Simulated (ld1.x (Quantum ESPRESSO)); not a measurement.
# Pseudopotential generation for potassium: ultrasoft, PBE

Aim: build the potential from the settings below, then test how well it stands in for the atom: other configurations, scattering, ghost states and the plane-wave cutoff that it needs.

Method: ld1.x (Quantum ESPRESSO) 7.5, PBE, scalar-relativistic.

### Step 1. The atom and the settings

Typed settings, in words:

| Item | Value |
| --- | --- |
| element | potassium (K, Z = 19) |
| type | ultrasoft |
| frozen core | [Ar] |
| valence charge | 1 |
| reference configuration | 3d0.5 4s0.5 4p0 |
| partial waves | 4s (bound): rcut 3.05, rcutus 3.65 bohr; 4s channel at 2.5 Ry: rcut 3.05, rcutus 3.65 bohr; 4p (bound, empty): rcut 3.30, rcutus 4.10 bohr; 4p channel at 0.7 Ry: rcut 3.30, rcutus 4.10 bohr; 3d (bound): rcut 3.55, rcutus 4.75 bohr; 3d channel at 1.05 Ry: rcut 3.55, rcutus 4.75 bohr; 4f channel at 0.15 Ry: rcut 3.85, rcutus 4.85 bohr; 4f channel at 2 Ry: rcut 3.85, rcutus 4.85 bohr |
| local potential | all-electron potential smoothed inside 4.30 bohr (lloc = -1) |
| core correction | Bessel-smoothed model core, default radius (core density twice the valence density) |
| augmentation charge | built from norm-conserving waves at rcut, not smoothed further |

The nodes and maxima of the atom's own shells, from an earlier all-electron run, set the scale for the radii.

All-electron outer shells of the reference configuration (PBE, scalar-relativistic, ld1.x):

```tsv
shell	level (eV)	outermost node (bohr)	outermost maximum (bohr)
3s	-36.35	0.48	1.08
3p	-19.82	0.45	1.15
4s	-2.87	1.58	3.93
4p	-1.26	1.86	5.64
3d	-0.38	–	7.81
```

### Step 2. Generating the potential

K.in reads:

```
 &input
   title='K', zed=19., rel=1, dft='PBE', iswitch=3,
   config='[Ar] 3d0.5 4s0.5 4p0 4f-2',
   nld=4, rlderiv=5.25, eminld=-2.0, emaxld=5.0, deld=0.02
 /
 &inputp
   pseudotype=3, tm=.true., lloc=-1, rcloc=4.30,
   nlcc=.true., new_core_ps=.true.,
   file_pseudopw='K.UPF', file_wfcaegen='ae.wfc', file_wfcncgen='nc.wfc', file_beta='beta', file_chi='chi', file_wfcusgen='us.wfc'
 /
8
4S  1  0   0.50   0.00  3.05  3.65  0.0
4S  1  0   0.00   2.50  3.05  3.65  0.0
4P  2  1   0.00   0.00  3.30  4.10  0.0
4P  2  1   0.00   0.70  3.30  4.10  0.0
3D  3  2   0.50   0.00  3.55  4.75  0.0
3D  3  2   0.00   1.05  3.55  4.75  0.0
4F  4  3  -2.00   0.15  3.85  4.85  0.0
4F  4  3  -2.00   2.00  3.85  4.85  0.0
 &test
   configts(1)='3d0.5 4s0.5 4p0'
 /
```

The run is started by

```
$ ld1.x < K.in > K.out
```

Output in K.out (without the banner and most projector matrices):

```text
     Program LD1 v.7.5
     --------------------------- All-electron run ----------------------------

     K
     scalar relativistic calculation

     atomic number is 19.00
     dft =PBE   lsd =0 sic =0 latt =0  beta=0.20 tr2=1.0E-14
     Exchange-correlation= PBE
                           (   1   4   3   4   0   0   0)
     mesh =1165 r(mesh) = 100.03909 a.u. xmin = -7.00 dx = 0.01250
     1 Ry =  13.60569312 eV, c = 137.03599908

     n l     nl                  e(Ry)          e(Ha)          e(eV)
     1 0     1S 1( 2.00)      -258.9590      -129.4795     -3523.3162
     2 0     2S 1( 2.00)       -26.0503       -13.0252      -354.4325
     2 1     2P 1( 6.00)       -20.6641       -10.3320      -281.1493
     3 0     3S 1( 2.00)        -2.6715        -1.3357       -36.3473
     3 1     3P 1( 6.00)        -1.4565        -0.7282       -19.8166
     3 2     3D 1( 0.50)        -0.0281        -0.0141        -0.3826
     4 0     4S 1( 0.50)        -0.2109        -0.1055        -2.8695
     4 1     4P 1( 0.00)        -0.0923        -0.0462        -1.2565

     final scf error:  9.6E-15 reached in  40 iterations

     Etot =   -1204.085878 Ry,    -602.042939 Ha,  -16382.422956 eV

     Ekin =    1211.308833 Ry,     605.654417 Ha,   16480.696263 eV
     Encl =   -2864.187471 Ry,   -1432.093735 Ha,  -38969.255773 eV
     Eh   =     515.460454 Ry,     257.730227 Ha,    7013.196749 eV
     Exc  =     -66.667695 Ry,     -33.333847 Ha,    -907.060194 eV

     normalization and overlap integrals

     [...]
     ------------------------ End of All-electron run ------------------------

     --------------------- Generating US pseudopotential ---------------------

      Generating local potential from pseudized AE potential:
      Matching radius rcloc =   4.3000

      Local pseudo, rcloc= 4.287 Estimated cut-off energy=     3.37 Ry

      Computing core charge for nlcc:

       r > 3.10 : true rho core
      Core charge pseudized with two Bessel functions
      Integrated core pseudo-charge :   2.90

      Wfc   4S  rcut= 3.021  Using Troullier-Martins method
      Wfc-us  4S rcutus= 3.690  Estimated cut-off energy=     9.00 Ry

      Wfc   4S  rcut= 3.021  Using Troullier-Martins method
      Wfc-us  4S rcutus= 3.690  Estimated cut-off energy=     8.62 Ry

      Wfc   4P  rcut= 3.339  Using Troullier-Martins method
      Wfc-us  4P rcutus= 4.078  Estimated cut-off energy=     4.26 Ry

      Wfc   4P  rcut= 3.339  Using Troullier-Martins method
      Wfc-us  4P rcutus= 4.078  Estimated cut-off energy=     5.82 Ry

      Wfc   3D  rcut= 3.510  Using Troullier-Martins method
      Wfc-us  3D rcutus= 4.738  Estimated cut-off energy=     4.86 Ry

      Wfc   3D  rcut= 3.510  Using Troullier-Martins method
      Wfc-us  3D rcutus= 4.738  Estimated cut-off energy=     5.89 Ry

      Wfc   4F  rcut= 3.879  Using Troullier-Martins method
      Wfc-us  4F rcutus= 4.858  Estimated cut-off energy=     5.98 Ry

      Wfc   4F  rcut= 3.879  Using Troullier-Martins method
      Wfc-us  4F rcutus= 4.858  Estimated cut-off energy=     5.84 Ry

       Warning: n=1, l=0 expected 0 nodes, found 1
       Setting wfc to zero for this iteration
       (This warning will only be printed once per wavefunction)

       Zero norm: self consistency problem; state:  2 (l=  0, j=0.0)

     ------------------- End of pseudopotential generation -------------------

     [... the all-electron block is printed once more ...]


     Computing logarithmic derivative in   5.26895
       Zero norm: self consistency problem; state:  2 (l=  0, j=0.0)
       Zero norm: self consistency problem; state:  2 (l=  0, j=0.0)
       Zero norm: self consistency problem; state:  2 (l=  0, j=0.0)
       Zero norm: self consistency problem; state:  2 (l=  0, j=0.0)
       Zero norm: self consistency problem; state:  2 (l=  0, j=0.0)
       Zero norm: self consistency problem; state:  2 (l=  0, j=0.0)
       Zero norm: self consistency problem; state:  2 (l=  0, j=0.0)
       Zero norm: self consistency problem; state:  2 (l=  0, j=0.0)
       Zero norm: self consistency problem; state:  2 (l=  0, j=0.0)
       Zero norm: self consistency problem; state:  2 (l=  0, j=0.0)
       Zero norm: self consistency problem; state:  2 (l=  0, j=0.0)
       Zero norm: self consistency problem; state:  2 (l=  0, j=0.0)
       Zero norm: self consistency problem; state:  2 (l=  0, j=0.0)
       Zero norm: self consistency problem; state:  2 (l=  0, j=0.0)
       Zero norm: self consistency problem; state:  2 (l=  0, j=0.0)
       Zero norm: self consistency problem; state:  2 (l=  0, j=0.0)
       Zero norm: self consistency problem; state:  2 (l=  0, j=0.0)
       Zero norm: self consistency problem; state:  2 (l=  0, j=0.0)
       Zero norm: self consistency problem; state:  2 (l=  0, j=0.0)
       Zero norm: self consistency problem; state:  2 (l=  0, j=0.0)
       Zero norm: self consistency problem; state:  2 (l=  0, j=0.0)
       Zero norm: self consistency problem; state:  2 (l=  0, j=0.0)
       Zero norm: self consistency problem; state:  2 (l=  0, j=0.0)
       Zero norm: self consistency problem; state:  2 (l=  0, j=0.0)
       Zero norm: self consistency problem; state:  2 (l=  0, j=0.0)
       Zero norm: self consistency problem; state:  2 (l=  0, j=0.0)
       Zero norm: self consistency problem; state:  2 (l=  0, j=0.0)
       Zero norm: self consistency problem; state:  2 (l=  0, j=0.0)
       Zero norm: self consistency problem; state:  2 (l=  0, j=0.0)
       Zero norm: self consistency problem; state:  2 (l=  0, j=0.0)
       Zero norm: self consistency problem; state:  2 (l=  0, j=0.0)
       Zero norm: self consistency problem; state:  2 (l=  0, j=0.0)
       Zero norm: self consistency problem; state:  2 (l=  0, j=0.0)
       Zero norm: self consistency problem; state:  2 (l=  0, j=0.0)
       Zero norm: self consistency problem; state:  2 (l=  0, j=0.0)
       Zero norm: self consistency problem; state:  2 (l=  0, j=0.0)
       Zero norm: self consistency problem; state:  2 (l=  0, j=0.0)
       Zero norm: self consistency problem; state:  2 (l=  0, j=0.0)
       Zero norm: self consistency problem; state:  2 (l=  0, j=0.0)
       Zero norm: self consistency problem; state:  2 (l=  0, j=0.0)
       Zero norm: self consistency problem; state:  2 (l=  0, j=0.0)
       Zero norm: self consistency problem; state:  2 (l=  0, j=0.0)
       Zero norm: self consistency problem; state:  2 (l=  0, j=0.0)
       Zero norm: self consistency problem; state:  2 (l=  0, j=0.0)
       Zero norm: self consistency problem; state:  2 (l=  0, j=0.0)
       Zero norm: self consistency problem; state:  2 (l=  0, j=0.0)
       Zero norm: self consistency problem; state:  2 (l=  0, j=0.0)
       Zero norm: self consistency problem; state:  2 (l=  0, j=0.0)
       Zero norm: self consistency problem; state:  2 (l=  0, j=0.0)
       Zero norm: self consistency problem; state:  2 (l=  0, j=0.0)
       Zero norm: self consistency problem; state:  2 (l=  0, j=0.0)
       Zero norm: self consistency problem; state:  2 (l=  0, j=0.0)
       Zero norm: self consistency problem; state:  2 (l=  0, j=0.0)
       Zero norm: self consistency problem; state:  2 (l=  0, j=0.0)
       Zero norm: self consistency problem; state:  2 (l=  0, j=0.0)
       Zero norm: self consistency problem; state:  2 (l=  0, j=0.0)
       Zero norm: self consistency problem; state:  2 (l=  0, j=0.0)
       Zero norm: self consistency problem; state:  2 (l=  0, j=0.0)
       Zero norm: self consistency problem; state:  2 (l=  0, j=0.0)
       Zero norm: self consistency problem; state:  2 (l=  0, j=0.0)
       Zero norm: self consistency problem; state:  2 (l=  0, j=0.0)
       Zero norm: self consistency problem; state:  2 (l=  0, j=0.0)
       Zero norm: self consistency problem; state:  2 (l=  0, j=0.0)
       Zero norm: self consistency problem; state:  2 (l=  0, j=0.0)
       Zero norm: self consistency problem; state:  2 (l=  0, j=0.0)
       Zero norm: self consistency problem; state:  2 (l=  0, j=0.0)
       Zero norm: self consistency problem; state:  2 (l=  0, j=0.0)
       Zero norm: self consistency problem; state:  2 (l=  0, j=0.0)
       Zero norm: self consistency problem; state:  2 (l=  0, j=0.0)
       Zero norm: self consistency problem; state:  2 (l=  0, j=0.0)
       Zero norm: self consistency problem; state:  2 (l=  0, j=0.0)
       Zero norm: self consistency problem; state:  2 (l=  0, j=0.0)
       Zero norm: self consistency problem; state:  2 (l=  0, j=0.0)
       Zero norm: self consistency problem; state:  2 (l=  0, j=0.0)
       Zero norm: self consistency problem; state:  2 (l=  0, j=0.0)
       Zero norm: self consistency problem; state:  2 (l=  0, j=0.0)
       Zero norm: self consistency problem; state:  2 (l=  0, j=0.0)
       Zero norm: self consistency problem; state:  2 (l=  0, j=0.0)
       Zero norm: self consistency problem; state:  2 (l=  0, j=0.0)
       Zero norm: self consistency problem; state:  2 (l=  0, j=0.0)
       Zero norm: self consistency problem; state:  2 (l=  0, j=0.0)
       Zero norm: self consistency problem; state:  2 (l=  0, j=0.0)
       Zero norm: self consistency problem; state:  2 (l=  0, j=0.0)
       Zero norm: self consistency problem; state:  2 (l=  0, j=0.0)
       Zero norm: self consistency problem; state:  2 (l=  0, j=0.0)
       Zero norm: self consistency problem; state:  2 (l=  0, j=0.0)
       Zero norm: self consistency problem; state:  2 (l=  0, j=0.0)
       Zero norm: self consistency problem; state:  2 (l=  0, j=0.0)
       Zero norm: self consistency problem; state:  2 (l=  0, j=0.0)
       Zero norm: self consistency problem; state:  2 (l=  0, j=0.0)
       Zero norm: self consistency problem; state:  2 (l=  0, j=0.0)
       Zero norm: self consistency problem; state:  2 (l=  0, j=0.0)
       Zero norm: self consistency problem; state:  2 (l=  0, j=0.0)
       Zero norm: self consistency problem; state:  2 (l=  0, j=0.0)
       Zero norm: self consistency problem; state:  2 (l=  0, j=0.0)
       Zero norm: self consistency problem; state:  2 (l=  0, j=0.0)
       Zero norm: self consistency problem; state:  2 (l=  0, j=0.0)
       Zero norm: self consistency problem; state:  2 (l=  0, j=0.0)
       Zero norm: self consistency problem; state:  2 (l=  0, j=0.0)
       Zero norm: self consistency problem; state:  2 (l=  0, j=0.0)
       Zero norm: self consistency problem; state:  2 (l=  0, j=0.0)
       Zero norm: self consistency problem; state:  2 (l=  0, j=0.0)
       Zero norm: self consistency problem; state:  2 (l=  0, j=0.0)
       Zero norm: self consistency problem; state:  2 (l=  0, j=0.0)
       Zero norm: self consistency problem; state:  2 (l=  0, j=0.0)
       Zero norm: self consistency problem; state:  2 (l=  0, j=0.0)
       Zero norm: self consistency problem; state:  2 (l=  0, j=0.0)
       Zero norm: self consistency problem; state:  2 (l=  0, j=0.0)
       Zero norm: self consistency problem; state:  2 (l=  0, j=0.0)
       Zero norm: self consistency problem; state:  2 (l=  0, j=0.0)
       Zero norm: self consistency problem; state:  2 (l=  0, j=0.0)
       Zero norm: self consistency problem; state:  2 (l=  0, j=0.0)
       Zero norm: self consistency problem; state:  2 (l=  0, j=0.0)
       Zero norm: self consistency problem; state:  2 (l=  0, j=0.0)
       Zero norm: self consistency problem; state:  2 (l=  0, j=0.0)
       Zero norm: self consistency problem; state:  2 (l=  0, j=0.0)
       Zero norm: self consistency problem; state:  2 (l=  0, j=0.0)
       Zero norm: self consistency problem; state:  2 (l=  0, j=0.0)
       Zero norm: self consistency problem; state:  2 (l=  0, j=0.0)
       Zero norm: self consistency problem; state:  2 (l=  0, j=0.0)
       Zero norm: self consistency problem; state:  2 (l=  0, j=0.0)
       Zero norm: self consistency problem; state:  2 (l=  0, j=0.0)
       Zero norm: self consistency problem; state:  2 (l=  0, j=0.0)
       Zero norm: self consistency problem; state:  2 (l=  0, j=0.0)
       Zero norm: self consistency problem; state:  2 (l=  0, j=0.0)
       Zero norm: self consistency problem; state:  2 (l=  0, j=0.0)
       Zero norm: self consistency problem; state:  2 (l=  0, j=0.0)
       Zero norm: self consistency problem; state:  2 (l=  0, j=0.0)
       Zero norm: self consistency problem; state:  2 (l=  0, j=0.0)
       Zero norm: self consistency problem; state:  2 (l=  0, j=0.0)
       Zero norm: self consistency problem; state:  2 (l=  0, j=0.0)
       Zero norm: self consistency problem; state:  2 (l=  0, j=0.0)
       Zero norm: self consistency problem; state:  2 (l=  0, j=0.0)
       Zero norm: self consistency problem; state:  2 (l=  0, j=0.0)
       Zero norm: self consistency problem; state:  2 (l=  0, j=0.0)
       Zero norm: self consistency problem; state:  2 (l=  0, j=0.0)
       Zero norm: self consistency problem; state:  2 (l=  0, j=0.0)
       Zero norm: self consistency problem; state:  2 (l=  0, j=0.0)
       Zero norm: self consistency problem; state:  2 (l=  0, j=0.0)
       Zero norm: self consistency problem; state:  2 (l=  0, j=0.0)
       Zero norm: self consistency problem; state:  2 (l=  0, j=0.0)
       Zero norm: self consistency problem; state:  2 (l=  0, j=0.0)
       Zero norm: self consistency problem; state:  2 (l=  0, j=0.0)
       Zero norm: self consistency problem; state:  2 (l=  0, j=0.0)
       Zero norm: self consistency problem; state:  2 (l=  0, j=0.0)
       Zero norm: self consistency problem; state:  2 (l=  0, j=0.0)
       Zero norm: self consistency problem; state:  2 (l=  0, j=0.0)
       Zero norm: self consistency problem; state:  2 (l=  0, j=0.0)
       Zero norm: self consistency problem; state:  2 (l=  0, j=0.0)
       Zero norm: self consistency problem; state:  2 (l=  0, j=0.0)
       Zero norm: self consistency problem; state:  2 (l=  0, j=0.0)
       Zero norm: self consistency problem; state:  2 (l=  0, j=0.0)
       Zero norm: self consistency problem; state:  2 (l=  0, j=0.0)
       Zero norm: self consistency problem; state:  2 (l=  0, j=0.0)
       Zero norm: self consistency problem; state:  2 (l=  0, j=0.0)
       Zero norm: self consistency problem; state:  2 (l=  0, j=0.0)
       Zero norm: self consistency problem; state:  2 (l=  0, j=0.0)
       Zero norm: self consistency problem; state:  2 (l=  0, j=0.0)
       Zero norm: self consistency problem; state:  2 (l=  0, j=0.0)
       Zero norm: self consistency problem; state:  2 (l=  0, j=0.0)
       Zero norm: self consistency problem; state:  2 (l=  0, j=0.0)
       Zero norm: self consistency problem; state:  2 (l=  0, j=0.0)
       Zero norm: self consistency problem; state:  2 (l=  0, j=0.0)
       Zero norm: self consistency problem; state:  2 (l=  0, j=0.0)
       Zero norm: self consistency problem; state:  2 (l=  0, j=0.0)
       Zero norm: self consistency problem; state:  2 (l=  0, j=0.0)
       Zero norm: self consistency problem; state:  2 (l=  0, j=0.0)
       Zero norm: self consistency problem; state:  2 (l=  0, j=0.0)
       Zero norm: self consistency problem; state:  2 (l=  0, j=0.0)
       Zero norm: self consistency problem; state:  2 (l=  0, j=0.0)
       Zero norm: self consistency problem; state:  2 (l=  0, j=0.0)
       Zero norm: self consistency problem; state:  2 (l=  0, j=0.0)
       Zero norm: self consistency problem; state:  2 (l=  0, j=0.0)
       Zero norm: self consistency problem; state:  2 (l=  0, j=0.0)
       Zero norm: self consistency problem; state:  2 (l=  0, j=0.0)
       Zero norm: self consistency problem; state:  2 (l=  0, j=0.0)
       Zero norm: self consistency problem; state:  2 (l=  0, j=0.0)
       Zero norm: self consistency problem; state:  2 (l=  0, j=0.0)
       Zero norm: self consistency problem; state:  2 (l=  0, j=0.0)
       Zero norm: self consistency problem; state:  2 (l=  0, j=0.0)
       Zero norm: self consistency problem; state:  2 (l=  0, j=0.0)
       Zero norm: self consistency problem; state:  2 (l=  0, j=0.0)
       Zero norm: self consistency problem; state:  2 (l=  0, j=0.0)
       Zero norm: self consistency problem; state:  2 (l=  0, j=0.0)
       Zero norm: self consistency problem; state:  2 (l=  0, j=0.0)
       Zero norm: self consistency problem; state:  2 (l=  0, j=0.0)
       Zero norm: self consistency problem; state:  2 (l=  0, j=0.0)
       Zero norm: self consistency problem; state:  2 (l=  0, j=0.0)
       Zero norm: self consistency problem; state:  2 (l=  0, j=0.0)
       Zero norm: self consistency problem; state:  2 (l=  0, j=0.0)
       Zero norm: self consistency problem; state:  2 (l=  0, j=0.0)
       Zero norm: self consistency problem; state:  2 (l=  0, j=0.0)
       Zero norm: self consistency problem; state:  2 (l=  0, j=0.0)
       Zero norm: self consistency problem; state:  2 (l=  0, j=0.0)
       Zero norm: self consistency problem; state:  2 (l=  0, j=0.0)
       Zero norm: self consistency problem; state:  2 (l=  0, j=0.0)
       Zero norm: self consistency problem; state:  2 (l=  0, j=0.0)
       Zero norm: self consistency problem; state:  2 (l=  0, j=0.0)
       Zero norm: self consistency problem; state:  2 (l=  0, j=0.0)
       Zero norm: self consistency problem; state:  2 (l=  0, j=0.0)
     Message from routine run_pseudo:
     Warning: convergence not achieved
       Zero norm: self consistency problem; state:  2 (l=  0, j=0.0)
     Computing logarithmic derivative in   5.26895
     Computing the partial wave expansion
     R is outside the sphere for l=    0 j= 0.00
     R is outside the sphere for l=    0 j= 0.00
     R is outside the sphere for l=    1 j= 0.00
     R is outside the sphere for l=    1 j= 0.00
     R is outside the sphere for l=    2 j= 0.00
     R is outside the sphere for l=    2 j= 0.00
     R is outside the sphere for l=    3 j= 0.00
     R is outside the sphere for l=    3 j= 0.00

     ---------------------- Testing the pseudopotential ----------------------

     K
     scalar relativistic calculation

     atomic number is 19.00   valence charge is  1.00
     dft =PBE   lsd =0 sic =0 latt =0  beta=0.20 tr2=1.0E-14
     mesh =1165 r(mesh) = 100.03909 xmin = -7.00 dx = 0.01250

     n l     nl             e AE (Ry)        e PS (Ry)    De AE-PS (Ry)
     3 2     3D   1( 0.50)       -0.02812       -0.00471       -0.02341  !
     1 0     4S   1( 0.50)       -0.21090       -0.21090        0.00000
     2 1     4P   1( 0.00)       -0.09235       -0.11815        0.02581  !

     eps = 6.2E-10  iter =201

     Etot =   -1204.085878 Ry,    -602.042939 Ha,  -16382.422956 eV
     Etotps =    -1.902120 Ry,      -0.951060 Ha,     -25.879664 eV

     Ekin =      -0.080659 Ry,      -0.040330 Ha,      -1.097425 eV
     Encl =      -0.008000 Ry,      -0.004000 Ha,      -0.108851 eV
     Ehrt =       0.005705 Ry,       0.002852 Ha,       0.077617 eV
     Ecxc =      -1.809177 Ry,      -0.904589 Ha,     -24.615108 eV
     (Ecc =      -1.791939 Ry,      -0.895970 Ha,     -24.380578 eV)
     Epseu=      -0.009988 Ry,      -0.004994 Ha,      -0.135896 eV

     ---------------------- End of pseudopotential test ----------------------
```

Wall time 3.7 s (1 thread of Neoverse-V2, shared host). (Generation and the later configuration tests together.)

All-electron and pseudo partial waves u(r) = r·R(r), from the program's wave files:

```csv
r (bohr),4p AE,4p PS,3d AE,3d PS
0.242,0.0720,0.0019,0.0233,0.0003
0.485,-0.0188,0.0075,0.0736,0.0021
0.728,-0.1052,0.0169,0.1174,0.0068
0.970,-0.1371,0.0297,0.1485,0.0153
1.212,-0.1249,0.0459,0.1679,0.0281
1.455,-0.0868,0.0651,0.1797,0.0451
1.698,-0.0368,0.0871,0.1870,0.0657
1.940,0.0166,0.1113,0.1921,0.0886
2.182,0.0692,0.1373,0.1962,0.1126
2.425,0.1188,0.1647,0.2002,0.1365
2.668,0.1643,0.1929,0.2043,0.1587
2.910,0.2050,0.2211,0.2087,0.1784
3.152,0.2410,0.2488,0.2132,0.1949
3.395,0.2725,0.2755,0.2179,0.2082
3.637,0.2996,0.3004,0.2228,0.2185
3.880,0.3229,0.3230,0.2279,0.2266
4.122,0.3426,0.3426,0.2332,0.2330
4.365,0.3591,0.3591,0.2386,0.2387
4.608,0.3723,0.3723,0.2440,0.2440
4.850,0.3825,0.3825,0.2491,0.2491
5.092,0.3897,0.3897,0.2538,0.2538
5.335,0.3943,0.3943,0.2582,0.2582
5.578,0.3963,0.3963,0.2620,0.2620
5.820,0.3961,0.3961,0.2654,0.2654
6.062,0.3939,0.3939,0.2683,0.2683
6.305,0.3901,0.3901,0.2707,0.2707
```

[end of part 1 of 2]
